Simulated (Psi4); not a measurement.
**SnNH5 (Sn(NH2)H3) at revTPSSh-D3(0)/STO-3G (DKH2)**

Aim: the electrostatic solvation energy at fixed shape (IEF-PCM, dichloromethane) of SnNH5 (Sn(NH2)H3) at revTPSSh-D3(0)/STO-3G (DKH2), from 2 runs. 

The results are computed with Psi4 1.11.

1 further run of the same task is left out (set aside as unsound or not needed).

## (1) The molecule

The species is SnNH5 (7 atoms), meant as a singlet with charge 0. SMILES: `[H][Sn]([H])([H])[NH2]`. The shape comes from GFN2-xTB, which is rough for such elements, and wasn't checked as a minimum.

Bond lengths: Sn1–N2 1.998 Å, N2–H3 1.010 Å, N2–H4 1.010 Å, Sn1–H5 1.650 Å, Sn1–H6 1.649 Å, Sn1–H7 1.675 Å. Angles: Sn1–N2–H3 116.0°, Sn1–N2–H4 116.2°, N2–Sn1–H5 104.9°, N2–Sn1–H6 105.0°, N2–Sn1–H7 115.7°, H3–N2–H4 107.0°, H5–Sn1–H6 111.7°, H5–Sn1–H7 109.7°, H6–Sn1–H7 109.7°.

## (2) A single-point energy at revTPSSh-D3(0)/STO-3G (DKH2)

Input file h5nsn.inp:

```
memory 1600 mb

molecule mol {
  Sn
  N 1 r2
  H 2 r3 1 a3
  H 2 r4 3 a4 1 d4
  H 1 r5 2 a5 4 d5
  H 1 r6 5 a6 2 d6
  H 1 r7 6 a7 5 d7

  r2 = 1.998116
  r3 = 1.010298
  a3 = 115.98537
  r4 = 1.00963
  a4 = 107.04958
  d4 = 131.47711
  r5 = 1.650198
  a5 = 104.94546
  d5 = 178.8567
  r6 = 1.649487
  a6 = 111.68308
  d6 = 113.17942
  r7 = 1.675401
  a7 = 109.66974
  d7 = -121.87385
  symmetry c1
  no_reorient
  no_com
}

set globals {
  scf_type pk
  relativistic dkh
  dkh_order 2
}

energy('revtpssh-d3zero2b/STO-3G')
```

Launch:

```bash
$ psi4 -n 1 h5nsn.inp h5nsn.out
```

h5nsn.out:

```text
[...]
  Running in c1 symmetry.
[...]
  Nuclear repulsion =  173.779874386553985
[...]
  Multiplicity = 1
[...]
  Nalpha       = 31
  Nbeta        = 31
[...]
    Number of basis functions: 37
[...]
   @RKS iter   1: -6124.23202491908887   -2.50525e+00   1.11014e-02 DIIS/ADIIS
[...]
   @RKS iter   7: -6124.38507760961693   -2.25100e-09   2.31391e-07 DIIS
[...]
    Orbital Energies [Eh]
    ---------------------
    Doubly Occupied:
       1A   -1041.671470     2A   -159.874295     3A   -144.547246
       4A   -144.547149     5A   -144.547064     6A    -30.654114
       7A    -25.592931     8A    -25.592520     9A    -25.592256
      10A    -16.991619    11A    -16.991525    12A    -16.991171
      13A    -16.991018    14A    -16.990820    15A    -13.992871
      16A     -4.374110    17A     -2.974852    18A     -2.974197
      19A     -2.972949    20A     -0.745559    21A     -0.531366
      22A     -0.530805    23A     -0.523219    24A     -0.508697
      25A     -0.508168    26A     -0.403727    27A     -0.379377
      28A     -0.265445    29A     -0.248203    30A     -0.240838
      31A     -0.089759
[...]
  @RKS Final Energy: -6124.38507760961693
   => Energetics <=
    Nuclear Repulsion Energy =            173.7798743865539848
    One-Electron Energy =               -8773.9475330072818906
    Two-Electron Energy =                2628.4405012832235116
    DFT Exchange-Correlation Energy =    -152.6568555928557487
    Empirical Dispersion Energy =          -0.0010646792549143
    VV10 Nonlocal Energy =                  0.0000000000000000
    Total Energy =                      -6124.3850776096169284
[...]
 Multipole Moments:
 ------------------------------------------------------------------------------------
     Multipole            Electronic (a.u.)      Nuclear  (a.u.)        Total (a.u.)
 ------------------------------------------------------------------------------------
 L = 1.  Multiply by 2.5417464519 to convert [e a0] to [Debye]
 Dipole X            :          0.1880669           -0.6215865           -0.4335196
 Dipole Y            :          0.1036792           -0.3206389           -0.2169598
 Dipole Z            :         -6.3373627            6.2743739           -0.0629889
 Magnitude           :                                                    0.4888541
[...]
```

Run time: 8.1 s. Hardware: 1 thread of Intel Xeon Platinum 8488C (Sapphire Rapids), shared host; peak memory 0.49 GiB.

## (3) A single-point energy at revTPSSh-D3(0)/STO-3G (DKH2, IEF-PCM dichloromethane)

Input file job.dat:

```
memory 1600 MB

molecule mol {
  0 1
  Sn    -0.002930     0.001590    -0.763630
  N      0.111900     0.224860     1.218650
  H      0.691400    -0.443590     1.706560
  H     -0.767260     0.270880     1.712930
  H      1.563610    -0.007840    -1.282300
  H     -0.813190     1.336030    -1.296130
  H     -0.783530    -1.381930    -1.296080
  symmetry c1
  no_reorient
  no_com
}

set basis STO-3G
set scf_type pk
set df_scf_guess false
set relativistic dkh
set dkh_order 2
set pcm true

pcm = {
  Units = Angstrom
  Medium {
    SolverType = IEFPCM
    Solvent = Methylenechloride
  }
  Cavity {
    Type = GePol
    RadiiSet = UFF
    Scaling = False
    Area = 0.4
    Mode = Implicit
  }
}

energy('revtpssh-d3zero2b')
```

Launch:

```bash
$ psi4 job.dat job.out -n 1
```

job.out:

```text
[...]
  Running in c1 symmetry.
[...]
  Nuclear repulsion =  173.779847790719742
[...]
  Multiplicity = 1
[...]
  Nalpha       = 31
  Nbeta        = 31
[...]
    Number of basis functions: 37
[...]
   @RKS iter   1: -6124.23936611862337   -2.51252e+00   1.08626e-02 ADIIS/DIIS
[...]
   @RKS iter   6: -6124.38980927064767   -3.23435e-08   3.93928e-07 DIIS
[...]
    Orbital Energies [Eh]
    ---------------------
    Doubly Occupied:
       1A   -1041.666171     2A   -159.868917     3A   -144.541873
       4A   -144.541775     5A   -144.541694     6A    -30.648686
       7A    -25.587491     8A    -25.587088     9A    -25.586843
      10A    -16.986183    11A    -16.986093    12A    -16.985747
      13A    -16.985601    14A    -16.985399    15A    -13.985293
      16A     -4.368533    17A     -2.969131    18A     -2.968587
      19A     -2.967515    20A     -0.740065    21A     -0.525855
      22A     -0.525382    23A     -0.517688    24A     -0.503198
      25A     -0.502557    26A     -0.397605    27A     -0.374074
      28A     -0.260338    29A     -0.243155    30A     -0.235096
      31A     -0.089308
[...]
  @RKS Final Energy: -6124.38980927064767
   => Energetics <=
    Nuclear Repulsion Energy =            173.7798477907197423
    One-Electron Energy =               -8773.8448576744140155
    Two-Electron Energy =                2628.3439765711214022
    DFT Exchange-Correlation Energy =    -152.6628250408548126
    Empirical Dispersion Energy =          -0.0010646790214256
    VV10 Nonlocal Energy =                  0.0000000000000000
    PCM Polarization Energy =              -0.0048862381978730
    Total Energy =                      -6124.3898092706476746
[...]
 Multipole Moments:
 ------------------------------------------------------------------------------------
     Multipole            Electronic (a.u.)      Nuclear  (a.u.)        Total (a.u.)
 ------------------------------------------------------------------------------------
 L = 1.  Multiply by 2.5417464519 to convert [e a0] to [Debye]
 Dipole X            :         -1.2256161            0.9974541           -0.2281619
 Dipole Y            :         -3.1654456            2.6967715           -0.4686742
 Dipole Z            :         56.8851950          -56.8920380           -0.0068430
 Magnitude           :                                                    0.5213062
[...]
```

It took 11 s on 1 thread of Intel Xeon Platinum 8488C (Sapphire Rapids), shared host; peak memory 0.5 GiB.

## (4) Summary of results

At revTPSSh-D3(0)/STO-3G (DKH2):

| quantity | value |
| --- | --- |
| gas phase: total energy | -6124.38508 Eh |
| gas phase: dipole moment | 1.24 D |
| gas phase: HOMO energy | -2.44 eV |
| gas phase: LUMO energy | 5.72 eV |
| gas phase: HOMO–LUMO gap | 8.16 eV |
| gas phase: dispersion energy | -2.80 kJ/mol |
| IEF-PCM, dichloromethane: total energy | -6124.38981 Eh |
| IEF-PCM, dichloromethane: dipole moment | 1.33 D |
| IEF-PCM, dichloromethane: HOMO energy | -2.43 eV |
| IEF-PCM, dichloromethane: LUMO energy | 5.95 eV |
| IEF-PCM, dichloromethane: HOMO–LUMO gap | 8.38 eV |
| IEF-PCM, dichloromethane: dispersion energy | -2.80 kJ/mol |
| IEF-PCM, dichloromethane: solvent term in the energy | -12.8 kJ/mol |
| energy change from gas to solvent at fixed shape | -0.129 eV |

**Reading.** The solvent model (IEF-PCM, dichloromethane) lowers the energy by 0.13 eV (−12.4 kJ/mol) at the same shape. It holds the electrostatic part alone, without cavity or dispersion terms. The basis (gas phase) was contracted for non-relativistic atoms, which limits what the relativistic Hamiltonian can do in the core. The basis (IEF-PCM, dichloromethane) was contracted for non-relativistic atoms, which limits what the relativistic Hamiltonian can do in the core.
